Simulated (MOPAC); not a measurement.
# Si2NH5F (SMILES N[Si](F)[SiH3]): PM6, part 2 of 2

MOPAC 23.2.5. The steps go on from the part before.

### Step 3. The singlet cation: a single-point energy at PM6

Input file mol.mop:

```
PM6 DISP CHARGE=1 1SCF AUX(PRECISION=6) T=10M THREADS=1
FH5NSi2

N     -1.097934 +1     1.346940 +1    -0.631040 +1
Si    -0.364740 +1    -0.210929 +1    -0.598901 +1
F     -0.412388 +1    -1.044669 +1    -1.944025 +1
Si     0.703367 +1    -0.888065 +1     0.851444 +1
H     -1.420634 +1     1.847003 +1     0.192546 +1
H     -1.328556 +1     1.901787 +1    -1.444825 +1
H      0.419045 +1    -2.357705 +1     0.928728 +1
H      2.169344 +1    -0.713711 +1     1.031933 +1
H      0.010096 +1    -0.133478 +1     1.956985 +1
```

Run with:

```bash
$ mopac mol.mop
```

mol.out:

```text
MOPAC v23.2.5
PM6 CALCULATION RESULTS

 *  PM6        - The PM6 Hamiltonian to be used
 *
 *
 *
 *                 CHARGE ON SYSTEM = +1
 *
 *
 *
 *  1SCF       - DO 1 SCF AND THEN STOP
 *  THREADS=1  - MULTI-THREADING NOT USED
 *  AUX        - OUTPUT AUXILIARY INFORMATION
 *  DISP       - PRINT DISPERSION AND HYDROGEN BOND ENERGIES
PM6 DISP CHARGE=1 1SCF AUX(PRECISION=6) T=10M THREADS=1
 FH5NSi2

   ATOM   CHEMICAL          X               Y               Z
  NUMBER   SYMBOL      (ANGSTROMS)     (ANGSTROMS)     (ANGSTROMS)

     1       N         -1.09793400  *   1.34694000  *  -0.63104000  *
     2      Si         -0.36474000  *  -0.21092900  *  -0.59890100  *
     3       F         -0.41238800  *  -1.04466900  *  -1.94402500  *
     4      Si          0.70336700  *  -0.88806500  *   0.85144400  *
     5       H         -1.42063400  *   1.84700300  *   0.19254600  *
     6       H         -1.32855600  *   1.90178700  *  -1.44482500  *
     7       H          0.41904500  *  -2.35770500  *   0.92872800  *
     8       H          2.16934400  *  -0.71371100  *   1.03193300  *
     9       H          0.01009600  *  -0.13347800  *   1.95698500  *

          CARTESIAN COORDINATES

    NO.       ATOM           X           Y           Z

     1         N         -1.0979      1.3469     -0.6310
     2        Si         -0.3647     -0.2109     -0.5989
     3         F         -0.4124     -1.0447     -1.9440
     4        Si          0.7034     -0.8881      0.8514
     5         H         -1.4206      1.8470      0.1925
     6         H         -1.3286      1.9018     -1.4448
     7         H          0.4190     -2.3577      0.9287
     8         H          2.1693     -0.7137      1.0319
     9         H          0.0101     -0.1335      1.9570

           Empirical Formula: H5 N Si2 F  =     9 atoms

      MOLECULAR POINT GROUP   :   C1

      RHF CALCULATION, NO. OF DOUBLY OCCUPIED LEVELS = 12

 -------------------------------------------------------------------------------
 PM6 DISP CHARGE=1 1SCF AUX(PRECISION=6) T=10M THREADS=1
 FH5NSi2

     1SCF WAS SPECIFIED, SO BFGS WAS NOT USED
     SCF FIELD WAS ACHIEVED

                              PM6 CALCULATION

          FINAL HEAT OF FORMATION =         72.07113 KCAL/MOL =     301.54562 KJ/MOL

          TOTAL ENERGY            =     -19820.34712 KCAL/MOL = ELECTRONIC ENERGY + CORE-CORE REPULSION
          ENERGY OF ATOMS         =      19892.41825 KCAL/MOL
                              SUM =         72.07113 KCAL/MOL
          DISPERSION ENERGY       =          0.00000 KCAL/MOL
                              SUM =         72.07113 KCAL/MOL = FINAL HEAT OF FORMATION

          TOTAL ENERGY            =       -859.49160 EV
          ELECTRONIC ENERGY       =      -2107.34613 EV
          CORE-CORE REPULSION     =       1247.85454 EV
          COSMO AREA              =        125.63 SQUARE ANGSTROMS
          COSMO VOLUME            =        117.66 CUBIC ANGSTROMS

          IONIZATION POTENTIAL    =         14.725714 EV
          HOMO LUMO ENERGIES (EV) =        -14.726 -6.279
          NO. OF FILLED LEVELS    =         12
          MOLECULAR WEIGHT        =         94.2156         POINT GROUP:  C1

          MOLECULAR DIMENSIONS (Angstroms)

            Atom       Atom       Distance
            H     7    H     6     5.17988
            F     3    H     9     3.85128
            H     5    H     8     2.49032

          SCF CALCULATIONS        =          1

          WALL-CLOCK TIME         =      0.016 SECONDS
          COMPUTATION TIME        =      0.015 SECONDS

   ATOM   CHEMICAL          X               Y               Z
  NUMBER   SYMBOL      (ANGSTROMS)     (ANGSTROMS)     (ANGSTROMS)

     1       N         -1.09793400  *   1.34694000  *  -0.63104000  *
     2      Si         -0.36474000  *  -0.21092900  *  -0.59890100  *
     3       F         -0.41238800  *  -1.04466900  *  -1.94402500  *
     4      Si          0.70336700  *  -0.88806500  *   0.85144400  *
     5       H         -1.42063400  *   1.84700300  *   0.19254600  *
     6       H         -1.32855600  *   1.90178700  *  -1.44482500  *
     7       H          0.41904500  *  -2.35770500  *   0.92872800  *
     8       H          2.16934400  *  -0.71371100  *   1.03193300  *
     9       H          0.01009600  *  -0.13347800  *   1.95698500  *

                             CARTESIAN COORDINATES

   1    N       -1.097934000     1.346940000    -0.631040000
   2   Si       -0.364740000    -0.210929000    -0.598901000
   3    F       -0.412388000    -1.044669000    -1.944025000
   4   Si        0.703367000    -0.888065000     0.851444000
   5    H       -1.420634000     1.847003000     0.192546000
   6    H       -1.328556000     1.901787000    -1.444825000
   7    H        0.419045000    -2.357705000     0.928728000
   8    H        2.169344000    -0.713711000     1.031933000
   9    H        0.010096000    -0.133478000     1.956985000

           Empirical Formula: H5 N Si2 F  =     9 atoms

      MOLECULAR POINT GROUP   :   C1

                  EIGENVALUES
 -45.14613 -35.23672 -25.19996 -21.61888 -21.33893 -20.06863 -20.03857 -19.71258
 -16.19889 -16.06490 -15.25832 -14.72571  -6.27876  -5.56693  -5.44277  -4.01436
  -3.59784  -3.46969  -3.17747  -3.10708  -2.87959  -2.39176  -2.29522  -2.14479
  -1.89583  -0.81884  -0.65466   0.08606   0.25841   1.54573   2.24139

              NET ATOMIC CHARGES AND DIPOLE CONTRIBUTIONS

  ATOM NO.   TYPE          CHARGE      No. of ELECS.   s-Pop       p-Pop       d-Pop
    1          N          -0.612243        5.6122     1.50057     4.11167
    2         Si           1.023680        2.9763     1.17128     0.94443     0.86060
    3          F          -0.306297        7.3063     1.93116     5.37514
    4         Si           0.466648        3.5334     1.15222     1.95163     0.42950
    5          H           0.267847        0.7322     0.73215
    6          H           0.273915        0.7261     0.72609
    7          H          -0.037117        1.0371     1.03712
    8          H          -0.029904        1.0299     1.02990
    9          H          -0.046529        1.0465     1.04653
 DIPOLE           X         Y         Z       TOTAL
 POINT-CHG.     0.361     1.575     3.110     3.505
 HYBRID        -0.777     0.352    -0.730     1.123
 SUM           -0.416     1.927     2.380     3.091

          ATOMIC ORBITAL ELECTRON POPULATIONS

     Atom    s        px        py        pz      x^2-y^2     xz        z^2       yz        xy
    1  N   1.50057   1.57154   1.34288   1.19725
    2 Si   1.17128   0.33669   0.34133   0.26641   0.21811   0.08859   0.17495   0.21380   0.16515
    3  F   1.93116   1.85096   1.79624   1.72793
    4 Si   1.15222   0.70498   0.67266   0.57400   0.15082   0.08367   0.06731   0.07102   0.05669
    5  H   0.73215
    6  H   0.72609
    7  H   1.03712
    8  H   1.02990
    9  H   1.04653

 *                    *
 * JOB ENDED NORMALLY *
 *                    *

 TOTAL JOB TIME:             0.02 SECONDS

 == MOPAC DONE ==
```

It took 0.04 s on 1 thread of Arm Neoverse N1, shared host.

### Step 4. Outcome

The summary covers parts 1 to 2.

Level: PM6.

| quantity | value |
| --- | --- |
| run 2, PM6: heat of formation | -75.1 kcal/mol |
| run 2, PM6: lowest harmonic wavenumber | 112 cm⁻¹ |
| run 2, PM6: highest harmonic wavenumber | 2835 cm⁻¹ |
| run 2, PM6: zero-point energy | 126.0 kJ/mol |
| singlet cation: total energy | -31.58573 Eh |
| singlet cation: HOMO energy | -14.73 eV |
| singlet cation: LUMO energy | -6.28 eV |
| singlet cation: HOMO–LUMO gap | 8.45 eV |
| singlet cation: heat of formation | 72.1 kcal/mol |
| vertical ionisation energy (to the singlet cation) | 6.380 eV |

Removing an electron at fixed nuclei costs 6.38 eV (616 kJ/mol). Only the singlet of the ionised species was computed; a triplet could lie lower. All 21 modes (run 2, PM6) are real, so the shape is a minimum at this level.
